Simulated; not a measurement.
# Filling a parabolic well with ω = 0.338 hartree*, 32 to 41 electrons, part 2 of 2

a radial solver, non-relativistic spin-polarised Kohn-Sham, exchange-only LDA, spherically averaged shells.

## Step 7: 37 electrons

Candidate: add 2p up. Settings:

```ini
kind = parabolic
xc = LDAX
omega = 0.338  # hartree
z = 0  # e
electrons = 37
background = 0  # e
configuration = 1s2 1p6 1d10 2s2 1f14 2p(up 3, down 0)
```

Main fields of the result record, rounded:

```text
{
  "status": "converged",
  "energy_total [hartree]": 181.260084,
  "energy_kinetic [hartree]": 8.81608,
  "energy_external [hartree]": 63.35872,
  "energy_hartree [hartree]": 116.6279,
  "energy_xc [hartree]": -7.542654,
  "energy_background [hartree]": 0.0,
  "orbitals [level, occupation, hartree, mean radius in bohr]": [
    ["1s up", 1, 7.76277, 3.95159],
    ["1p up", 3, 7.84551, 4.8104],
    ["1d up", 5, 7.9443, 5.36527],
    ["2s up", 1, 7.97782, 4.39292],
    ["1f up", 7, 8.05837, 5.76644],
    ["2p up", 3, 8.1157, 4.77013],
    ["1s down", 1, 7.78883, 4.24361],
    ["1p down", 3, 7.86049, 4.93633],
    ["1d down", 5, 7.95424, 5.40119],
    ["2s down", 1, 8.01061, 4.21243],
    ["1f down", 7, 8.06677, 5.76487]
  ],
  "r2_mean [bohr^2]": 29.9779,
  "mag [bohr magneton]": 3,
  "err": 1.7e-09
}
```

Candidate: add 2p down. Changed: configuration = 1s2 1p6 1d10 2s2 1f14 2p(up 2, down 1).

Result:

```text
{
  "status": "converged",
  "energy_total [hartree]": 181.281704,
  "energy_kinetic [hartree]": 8.808345,
  "energy_external [hartree]": 63.36335,
  "energy_hartree [hartree]": 116.6266,
  "energy_xc [hartree]": -7.516624,
  "energy_background [hartree]": 0.0,
  "orbitals [level, occupation, hartree, mean radius in bohr]": [
    ["1s up", 1, 7.77104, 4.03816],
    ["1p up", 3, 7.85031, 4.85142],
    ["1d up", 5, 7.94744, 5.37787],
    ["2s up", 1, 7.98688, 4.33382],
    ["1f up", 7, 8.06097, 5.76685],
    ["2p up", 2, 8.12537, 4.77151],
    ["1s down", 1, 7.77969, 4.13538],
    ["1p down", 3, 7.85526, 4.89305],
    ["1d down", 5, 7.95073, 5.38959],
    ["2s down", 1, 7.99768, 4.27318],
    ["1f down", 7, 8.06376, 5.76622],
    ["2p down", 1, 8.13614, 4.78087]
  ],
  "r2_mean [bohr^2]": 29.98009,
  "mag [bohr magneton]": 1,
  "err": 5.2e-10
}
```

Candidate: add 1g up. Changed: configuration = 1s2 1p6 1d10 2s2 1f14 2p(up 2, down 0) 1g(up 1, down 0).

Result:

```text
{
  "status": "converged",
  "energy_total [hartree]": 181.333857,
  "energy_kinetic [hartree]": 8.903226,
  "energy_external [hartree]": 63.41236,
  "energy_hartree [hartree]": 116.5634,
  "energy_xc [hartree]": -7.545093,
  "energy_background [hartree]": 0.0,
  "orbitals [level, occupation, hartree, mean radius in bohr]": [
    ["1s up", 1, 7.75674, 3.86907],
    ["1p up", 3, 7.8429, 4.77776],
    ["1d up", 5, 7.94302, 5.35025],
    ["2s up", 1, 7.97044, 4.40555],
    ["1f up", 7, 8.05773, 5.75819],
    ["2p up", 2, 8.11089, 4.75972],
    ["1g up", 1, 8.18688, 6.0791],
    ["1s down", 1, 7.77802, 4.04276],
    ["1p down", 3, 7.85708, 4.84509],
    ["1d down", 5, 7.95448, 5.35986],
    ["2s down", 1, 7.99534, 4.28375],
    ["1f down", 7, 8.06878, 5.74737]
  ],
  "r2_mean [bohr^2]": 30.00328,
  "mag [bohr magneton]": 3,
  "err": 1e-09
}
```

Candidate: move 2p up to 2p down: the same state as a run above.

| candidate | configuration | above the lowest (hartree*) |
| --- | --- | --- |
| add 2p up | 1s2 1p6 1d10 2s2 1f14 2p(up 3, down 0) | lowest |
| add 2p down | 1s2 1p6 1d10 2s2 1f14 2p(up 2, down 1) | 0.0216 |
| add 1g up | 1s2 1p6 1d10 2s2 1f14 2p(up 2, down 0) 1g(up 1, down 0) | 0.0738 |
| move 2p up to 2p down | 1s2 1p6 1d10 2s2 1f14 2p(up 2, down 1) | 0.0216 |

Kept: 1s2 1p6 1d10 2s2 1f14 2p(up 3, down 0).

## Step 8: N = 38

Candidate: add 2p down. Settings:

```ini
kind = parabolic
xc = LDAX
omega = 0.338  # hartree
z = 0  # e
electrons = 38
background = 0  # e
configuration = 1s2 1p6 1d10 2s2 1f14 2p(up 3, down 1)
```

Main fields of the result record, rounded:

```text
{
  "status": "converged",
  "energy_total [hartree]": 189.476994,
  "energy_kinetic [hartree]": 9.028728,
  "energy_external [hartree]": 66.16857,
  "energy_hartree [hartree]": 122.0026,
  "energy_xc [hartree]": -7.722891,
  "energy_background [hartree]": 0.0,
  "orbitals [level, occupation, hartree, mean radius in bohr]": [
    ["1s up", 1, 7.91626, 4.12807],
    ["1p up", 3, 7.99214, 4.91215],
    ["1d up", 5, 8.08687, 5.4288],
    ["2s up", 1, 8.1303, 4.354],
    ["1f up", 7, 8.19827, 5.81312],
    ["2p up", 3, 8.26514, 4.80126],
    ["1s down", 1, 7.93186, 4.30757],
    ["1p down", 3, 8.00137, 4.98774],
    ["1d down", 5, 8.09319, 5.45031],
    ["2s down", 1, 8.15137, 4.24744],
    ["1f down", 7, 8.20368, 5.81186],
    ["2p down", 1, 8.28558, 4.82323]
  ],
  "r2_mean [bohr^2]": 30.4835,
  "mag [bohr magneton]": 2,
  "err": 7.7e-10
}
```

Candidate: add 1g up. Changed: configuration = 1s2 1p6 1d10 2s2 1f14 2p(up 3, down 0) 1g(up 1, down 0).

Result:

```text
{
  "status": "converged",
  "energy_total [hartree]": 189.514922,
  "energy_kinetic [hartree]": 9.123222,
  "energy_external [hartree]": 66.21271,
  "energy_hartree [hartree]": 121.9372,
  "energy_xc [hartree]": -7.75824,
  "energy_background [hartree]": 0.0,
  "orbitals [level, occupation, hartree, mean radius in bohr]": [
    ["1s up", 1, 7.90282, 3.96332],
    ["1p up", 3, 7.98505, 4.83899],
    ["1d up", 5, 8.08266, 5.40017],
    ["2s up", 1, 8.11439, 4.42243],
    ["1f up", 7, 8.19526, 5.80329],
    ["2p up", 3, 8.25117, 4.78983],
    ["1g up", 1, 8.3224, 6.12142],
    ["1s down", 1, 7.93109, 4.22256],
    ["1p down", 3, 8.00351, 4.94254],
    ["1d down", 5, 8.09706, 5.42131],
    ["2s down", 1, 8.1494, 4.25321],
    ["1f down", 7, 8.20877, 5.793]
  ],
  "r2_mean [bohr^2]": 30.50383,
  "mag [bohr magneton]": 4,
  "err": 2e-09
}
```

Candidate: add 1g down. Changed: configuration = 1s2 1p6 1d10 2s2 1f14 2p(up 3, down 0) 1g(up 0, down 1).

Result:

```text
{
  "status": "converged",
  "energy_total [hartree]": 189.523139,
  "energy_kinetic [hartree]": 9.125723,
  "energy_external [hartree]": 66.21629,
  "energy_hartree [hartree]": 121.933,
  "energy_xc [hartree]": -7.751865,
  "energy_background [hartree]": 0.0,
  "orbitals [level, occupation, hartree, mean radius in bohr]": [
    ["1s up", 1, 7.90435, 3.92328],
    ["1p up", 3, 7.98825, 4.81064],
    ["1d up", 5, 8.08702, 5.3831],
    ["2s up", 1, 8.11719, 4.44108],
    ["1f up", 7, 8.20033, 5.79386],
    ["2p up", 3, 8.25368, 4.80121],
    ["1s down", 1, 7.92854, 4.26277],
    ["1p down", 3, 7.99956, 4.9674],
    ["1d down", 5, 8.09215, 5.43693],
    ["2s down", 1, 8.14666, 4.23859],
    ["1f down", 7, 8.2032, 5.80248],
    ["1g down", 1, 8.33038, 6.10785]
  ],
  "r2_mean [bohr^2]": 30.50548,
  "mag [bohr magneton]": 2,
  "err": 7.4e-10
}
```

Candidate: move 2p up to 2p down. Changed: configuration = 1s2 1p6 1d10 2s2 1f14 2p(up 2, down 2).

Result:

```text
{
  "status": "converged",
  "energy_total [hartree]": 189.487197,
  "energy_kinetic [hartree]": 9.025249,
  "energy_external [hartree]": 66.17082,
  "energy_hartree [hartree]": 122.0018,
  "energy_xc [hartree]": -7.710709,
  "energy_background [hartree]": 0.0,
  "orbitals [level, occupation, hartree, mean radius in bohr]": [
    ["1s up", 1, 7.92389, 4.21358],
    ["1p up", 3, 7.99666, 4.94951],
    ["1d up", 5, 8.08994, 5.43977],
    ["2s up", 1, 8.13997, 4.30023],
    ["1f up", 7, 8.20088, 5.81287],
    ["2p up", 2, 8.27482, 4.80842],
    ["1s down", 1, 7.92389, 4.21358],
    ["1p down", 3, 7.99666, 4.94951],
    ["1d down", 5, 8.08994, 5.43977],
    ["2s down", 1, 8.13997, 4.30023],
    ["1f down", 7, 8.20088, 5.81287],
    ["2p down", 2, 8.27482, 4.80842]
  ],
  "r2_mean [bohr^2]": 30.48453,
  "mag [bohr magneton]": 0,
  "err": 3.8e-10
}
```

| candidate | configuration | above the lowest (hartree*) |
| --- | --- | --- |
| add 2p down | 1s2 1p6 1d10 2s2 1f14 2p(up 3, down 1) | lowest |
| add 1g up | 1s2 1p6 1d10 2s2 1f14 2p(up 3, down 0) 1g(up 1, down 0) | 0.0379 |
| add 1g down | 1s2 1p6 1d10 2s2 1f14 2p(up 3, down 0) 1g(up 0, down 1) | 0.0461 |
| move 2p up to 2p down | 1s2 1p6 1d10 2s2 1f14 2p(up 2, down 2) | 0.0102 |

Kept: 1s2 1p6 1d10 2s2 1f14 2p(up 3, down 1).

## Step 9: N = 39

Candidate: add 2p down. Settings:

```ini
kind = parabolic
xc = LDAX
omega = 0.338  # hartree
z = 0  # e
electrons = 39
background = 0  # e
configuration = 1s2 1p6 1d10 2s2 1f14 2p(up 3, down 2)
```

Main fields of the result record, rounded:

```text
{
  "status": "converged",
  "energy_total [hartree]": 197.831252,
  "energy_kinetic [hartree]": 9.240539,
  "energy_external [hartree]": 69.02393,
  "energy_hartree [hartree]": 127.4787,
  "energy_xc [hartree]": -7.911901,
  "energy_background [hartree]": 0.0,
  "orbitals [level, occupation, hartree, mean radius in bohr]": [
    ["1s up", 1, 8.0673, 4.29843],
    ["1p up", 3, 8.13718, 5.00886],
    ["1d up", 5, 8.22824, 5.49055],
    ["2s up", 1, 8.28187, 4.32271],
    ["1f up", 7, 8.33712, 5.85922],
    ["2p up", 3, 8.41322, 4.8372],
    ["1s down", 1, 8.07435, 4.38113],
    ["1p down", 3, 8.14149, 5.04318],
    ["1d down", 5, 8.23126, 5.50038],
    ["2s down", 1, 8.29207, 4.27611],
    ["1f down", 7, 8.33974, 5.85857],
    ["2p down", 2, 8.42291, 4.84942]
  ],
  "r2_mean [bohr^2]": 30.98359,
  "mag [bohr magneton]": 1,
  "err": 6.8e-10
}
```

Candidate: add 1g up. Changed: configuration = 1s2 1p6 1d10 2s2 1f14 2p(up 3, down 1) 1g(up 1, down 0).

Result:

```text
{
  "status": "converged",
  "energy_total [hartree]": 197.869202,
  "energy_kinetic [hartree]": 9.331002,
  "energy_external [hartree]": 69.06673,
  "energy_hartree [hartree]": 127.4095,
  "energy_xc [hartree]": -7.938007,
  "energy_background [hartree]": 0.0,
  "orbitals [level, occupation, hartree, mean radius in bohr]": [
    ["1s up", 1, 8.05517, 4.14204],
    ["1p up", 3, 8.13053, 4.94083],
    ["1d up", 5, 8.22417, 5.46301],
    ["2s up", 1, 8.26578, 4.38114],
    ["1f up", 7, 8.33417, 5.84922],
    ["2p up", 3, 8.39957, 4.8207],
    ["1g up", 1, 8.45932, 6.16018],
    ["1s down", 1, 8.07311, 4.28697],
    ["1p down", 3, 8.14335, 4.9941],
    ["1d down", 5, 8.23496, 5.47046],
    ["2s down", 1, 8.28912, 4.28764],
    ["1f down", 7, 8.34465, 5.83989],
    ["2p down", 1, 8.42246, 4.84915]
  ],
  "r2_mean [bohr^2]": 31.0028,
  "mag [bohr magneton]": 3,
  "err": 9.3e-10
}
```

Candidate: add 1g down. Changed: configuration = 1s2 1p6 1d10 2s2 1f14 2p(up 3, down 1) 1g(up 0, down 1).

Result:

```text
{
  "status": "converged",
  "energy_total [hartree]": 197.874508,
  "energy_kinetic [hartree]": 9.332541,
  "energy_external [hartree]": 69.06902,
  "energy_hartree [hartree]": 127.4068,
  "energy_xc [hartree]": -7.933808,
  "energy_background [hartree]": 0.0,
  "orbitals [level, occupation, hartree, mean radius in bohr]": [
    ["1s up", 1, 8.0571, 4.10208],
    ["1p up", 3, 8.13394, 4.91482],
    ["1d up", 5, 8.22858, 5.44757],
    ["2s up", 1, 8.26838, 4.39965],
    ["1f up", 7, 8.33922, 5.84072],
    ["2p up", 3, 8.40207, 4.82994],
    ["1s down", 1, 8.07055, 4.32605],
    ["1p down", 3, 8.13948, 5.01782],
    ["1d down", 5, 8.23019, 5.48498],
    ["2s down", 1, 8.28653, 4.2727],
    ["1f down", 7, 8.33929, 5.84838],
    ["2p down", 1, 8.41964, 4.84367],
    ["1g down", 1, 8.46447, 6.15146]
  ],
  "r2_mean [bohr^2]": 31.00382,
  "mag [bohr magneton]": 1,
  "err": 1.4e-09
}
```

| candidate | configuration | above the lowest (hartree*) |
| --- | --- | --- |
| add 2p down | 1s2 1p6 1d10 2s2 1f14 2p(up 3, down 2) | lowest |
| add 1g up | 1s2 1p6 1d10 2s2 1f14 2p(up 3, down 1) 1g(up 1, down 0) | 0.0380 |
| add 1g down | 1s2 1p6 1d10 2s2 1f14 2p(up 3, down 1) 1g(up 0, down 1) | 0.0433 |

Kept: 1s2 1p6 1d10 2s2 1f14 2p(up 3, down 2).

## Step 10: Electron number 40

Candidate: add 2p down. Settings:

```ini
kind = parabolic
xc = LDAX
omega = 0.338  # hartree
z = 0  # e
electrons = 40
background = 0  # e
configuration = 1s2 1p6 1d10 2s2 1f14 2p6
```

Main fields of the result record, rounded:

```text
{
  "status": "converged",
  "energy_total [hartree]": 206.322733,
  "energy_kinetic [hartree]": 9.451134,
  "energy_external [hartree]": 71.92462,
  "energy_hartree [hartree]": 133.0552,
  "energy_xc [hartree]": -8.108245,
  "energy_background [hartree]": 0.0,
  "orbitals [level, occupation, hartree, mean radius in bohr]": [
    ["1s up", 1, 8.21607, 4.46086],
    ["1p up", 3, 8.28074, 5.1012],
    ["1d up", 5, 8.36846, 5.55095],
    ["2s up", 1, 8.43243, 4.3007],
    ["1f up", 7, 8.47494, 5.90495],
    ["2p up", 3, 8.55999, 4.87713],
    ["1s down", 1, 8.21607, 4.46086],
    ["1p down", 3, 8.28074, 5.1012],
    ["1d down", 5, 8.36846, 5.55095],
    ["2s down", 1, 8.43243, 4.3007],
    ["1f down", 7, 8.47494, 5.90495],
    ["2p down", 3, 8.55999, 4.87713]
  ],
  "r2_mean [bohr^2]": 31.47851,
  "mag [bohr magneton]": 0,
  "err": 3.2e-10,
  "alpha [bohr^3]": 350.1277
}
```

Candidate: add 1g up. Changed: configuration = 1s2 1p6 1d10 2s2 1f14 2p(up 3, down 2) 1g(up 1, down 0).

Result:

```text
{
  "status": "converged",
  "energy_total [hartree]": 206.359859,
  "energy_kinetic [hartree]": 9.538049,
  "energy_external [hartree]": 71.96597,
  "energy_hartree [hartree]": 132.9823,
  "energy_xc [hartree]": -8.126448,
  "energy_background [hartree]": 0.0,
  "orbitals [level, occupation, hartree, mean radius in bohr]": [
    ["1s up", 1, 8.2051, 4.31454],
    ["1p up", 3, 8.27447, 5.03756],
    ["1d up", 5, 8.3645, 5.52412],
    ["2s up", 1, 8.41629, 4.3477],
    ["1f up", 7, 8.47205, 5.89461],
    ["2p up", 3, 8.54666, 4.85649],
    ["1g up", 1, 8.59527, 6.19868],
    ["1s down", 1, 8.21462, 4.36115],
    ["1p down", 3, 8.28244, 5.04976],
    ["1d down", 5, 8.37201, 5.52057],
    ["2s down", 1, 8.42878, 4.31549],
    ["1f down", 7, 8.47971, 5.88649],
    ["2p down", 2, 8.55883, 4.87473]
  ],
  "r2_mean [bohr^2]": 31.49661,
  "mag [bohr magneton]": 2,
  "err": 4.8e-10
}
```

Candidate: add 1g down. Changed: configuration = 1s2 1p6 1d10 2s2 1f14 2p(up 3, down 2) 1g(up 0, down 1).

Result:

```text
{
  "status": "converged",
  "energy_total [hartree]": 206.362428,
  "energy_kinetic [hartree]": 9.53877,
  "energy_external [hartree]": 71.96707,
  "energy_hartree [hartree]": 132.981,
  "energy_xc [hartree]": -8.124385,
  "energy_background [hartree]": 0.0,
  "orbitals [level, occupation, hartree, mean radius in bohr]": [
    ["1s up", 1, 8.20738, 4.2756],
    ["1p up", 3, 8.27806, 5.01373],
    ["1d up", 5, 8.36897, 5.51011],
    ["2s up", 1, 8.41871, 4.36498],
    ["1f up", 7, 8.47708, 5.88694],
    ["2p up", 3, 8.54916, 4.86374],
    ["1s down", 1, 8.21204, 4.39929],
    ["1p down", 3, 8.27864, 5.07248],
    ["1d down", 5, 8.36739, 5.53413],
    ["2s down", 1, 8.42635, 4.30034],
    ["1f down", 7, 8.47454, 5.89414],
    ["2p down", 2, 8.55618, 4.86923],
    ["1g down", 1, 8.59777, 6.1945]
  ],
  "r2_mean [bohr^2]": 31.49709,
  "mag [bohr magneton]": 0,
  "err": 1.5e-09
}
```

| candidate | configuration | above the lowest (hartree*) |
| --- | --- | --- |
| add 2p down | 1s2 1p6 1d10 2s2 1f14 2p6 | lowest |
| add 1g up | 1s2 1p6 1d10 2s2 1f14 2p(up 3, down 2) 1g(up 1, down 0) | 0.0371 |
| add 1g down | 1s2 1p6 1d10 2s2 1f14 2p(up 3, down 2) 1g(up 0, down 1) | 0.0397 |

The series goes on from 1s2 1p6 1d10 2s2 1f14 2p6.

From the same record, its empty bound levels (hartree) and its density (bohr, e/bohr³):

```text
empty: [["1g up", 8.5977], ["2d up", 8.7], ["3s up", 8.7401], ["1g down", 8.5977], ["2d down", 8.7], ["3s down", 8.7401]]
r: [0.2244, 0.7884, 1.352, 1.916, 2.48, 3.044, 3.608, 4.172, 4.736, 5.3, 5.864, 6.428, 6.992, 7.556, 8.12, 8.683, 9.247, 9.811, 10.38, 10.94]
n: [0.02155, 0.02392, 0.02756, 0.03042, 0.03106, 0.02963, 0.02762, 0.02669, 0.02712, 0.02731, 0.02499, 0.01939, 0.01214, 0.005934, 0.002221, 0.0006317, 0.0001362, 2.224e-05, 2.712e-06, 2.619e-07]
```

## Step 11: 41 electrons

Candidate: add 1g up. Settings:

```ini
kind = parabolic
xc = LDAX
omega = 0.338  # hartree
z = 0  # e
electrons = 41
background = 0  # e
configuration = 1s2 1p6 1d10 2s2 1f14 2p6 1g(up 1, down 0)
```

Main fields of the result record, rounded:

```text
{
  "status": "converged",
  "energy_total [hartree]": 214.986779,
  "energy_kinetic [hartree]": 9.743999,
  "energy_external [hartree]": 74.91026,
  "energy_hartree [hartree]": 138.6547,
  "energy_xc [hartree]": -8.322157,
  "energy_background [hartree]": 0.0,
  "orbitals [level, occupation, hartree, mean radius in bohr]": [
    ["1s up", 1, 8.3528, 4.47892],
    ["1p up", 3, 8.41697, 5.12988],
    ["1d up", 5, 8.50371, 5.5839],
    ["2s up", 1, 8.56584, 4.32382],
    ["1f up", 7, 8.60894, 5.93967],
    ["2p up", 3, 8.69246, 4.89637],
    ["1g up", 1, 8.73027, 6.23702],
    ["1s down", 1, 8.35539, 4.44168],
    ["1p down", 3, 8.4207, 5.10806],
    ["1d down", 5, 8.50821, 5.57117],
    ["2s down", 1, 8.56811, 4.33904],
    ["1f down", 7, 8.61394, 5.93274],
    ["2p down", 3, 8.69495, 4.90176]
  ],
  "r2_mean [bohr^2]": 31.98557,
  "mag [bohr magneton]": 1,
  "err": 1.5e-09
}
```

Candidate: add 2d up. Changed: configuration = 1s2 1p6 1d10 2s2 1f14 2p6 2d(up 1, down 0).

Result:

```text
{
  "status": "converged",
  "energy_total [hartree]": 215.088654,
  "energy_kinetic [hartree]": 9.778631,
  "energy_external [hartree]": 74.95576,
  "energy_hartree [hartree]": 138.6576,
  "energy_xc [hartree]": -8.303327,
  "energy_background [hartree]": 0.0,
  "orbitals [level, occupation, hartree, mean radius in bohr]": [
    ["1s up", 1, 8.35455, 4.52452],
    ["1p up", 3, 8.41735, 5.14981],
    ["1d up", 5, 8.50339, 5.59514],
    ["2s up", 1, 8.56954, 4.3272],
    ["1f up", 7, 8.60819, 5.94761],
    ["2p up", 3, 8.69425, 4.91175],
    ["2d up", 1, 8.8318, 5.37404],
    ["1s down", 1, 8.35985, 4.5599],
    ["1p down", 3, 8.4216, 5.17519],
    ["1d down", 5, 8.50675, 5.60703],
    ["2s down", 1, 8.57423, 4.27529],
    ["1f down", 7, 8.61108, 5.95003],
    ["2p down", 3, 8.70112, 4.89072]
  ],
  "r2_mean [bohr^2]": 32.00499,
  "mag [bohr magneton]": 1,
  "err": 1.2e-09
}
```

| candidate | configuration | above the lowest (hartree*) |
| --- | --- | --- |
| add 1g up | 1s2 1p6 1d10 2s2 1f14 2p6 1g(up 1, down 0) | lowest |
| add 2d up | 1s2 1p6 1d10 2s2 1f14 2p6 2d(up 1, down 0) | 0.102 |

Kept: 1s2 1p6 1d10 2s2 1f14 2p6 1g(up 1, down 0).

## Step 12: Trends over these counts

| N | configuration | unpaired | chemical potential (hartree*) | addition energy (hartree*) | rms radius (bohr*) |
| --- | --- | --- | --- | --- | --- |
| 32 | 1s2 1p6 1d10 2s2 1f(up 7, down 5) | 2 | 7.283 | 0.144 | 5.23 |
| 33 | 1s2 1p6 1d10 2s2 1f(up 7, down 6) | 1 | 7.426 | 0.143 | 5.28 |
| 34 | 1s2 1p6 1d10 2s2 1f14 | 0 | 7.569 | 0.193 | 5.33 |
| 35 | 1s2 1p6 1d10 2s2 1f14 2p(up 1, down 0) | 1 | 7.762 | 0.142 | 5.38 |
| 36 | 1s2 1p6 1d10 2s2 1f14 2p(up 2, down 0) | 2 | 7.904 | 0.141 | 5.43 |
| 37 | 1s2 1p6 1d10 2s2 1f14 2p(up 3, down 0) | 3 | 8.045 | 0.172 | 5.48 |
| 38 | 1s2 1p6 1d10 2s2 1f14 2p(up 3, down 1) | 2 | 8.217 | 0.137 | 5.52 |
| 39 | 1s2 1p6 1d10 2s2 1f14 2p(up 3, down 2) | 1 | 8.354 | 0.137 | 5.57 |
| 40 | 1s2 1p6 1d10 2s2 1f14 2p6 | 0 | 8.491 | 0.173 | 5.61 |
| 41 | 1s2 1p6 1d10 2s2 1f14 2p6 1g(up 1, down 0) | 1 | 8.664 | - | 5.66 |

Chemical potential E(N) - E(N-1); addition energy E(N+1) + E(N-1) - 2E(N).

Density of N = 41:

r (bohr*), 1000 × density and a bar:
```
     0.23      21.53 #####################
     1.08      25.68 #########################
     1.93      30.29 ##############################
     2.78      30.25 ##############################
     3.64      27.34 ###########################
     4.49      26.77 ###########################
     5.34      27.52 ###########################
     6.20      22.75 #######################
     7.05      12.17 ############
     7.90       3.72 ####
     8.75       0.61 #
     9.61       0.05 
    10.46       0.00 
    11.31       0.00
```

## Step 13: Results

The summary covers parts 1 to 2.

| quantity | value |
| --- | --- |
| closed shells at N | 34 and 40 |
| largest addition energy | 0.193 hartree* at N = 34 (of N = 32 to 40) |
| most unpaired electrons | 3 at N = 37 |
| polarisability at N = 34 | 297.6 bohr*³ |
| configuration at N = 41 | 1s2 1p6 1d10 2s2 1f14 2p6 1g(up 1, down 0) |

In words: Shells close at N = 34 and 40; the largest second difference falls on N = 34. Among the lowest states kept at each count, up to 3 electrons are unpaired (N = 37), since exchange favours parallel spins. In a parabolic well without a central charge the polarisability is N/ω² whatever the interaction, here 297.6. The model keeps every shell spherical, so real clusters and dots, which can deform, may order levels otherwise.
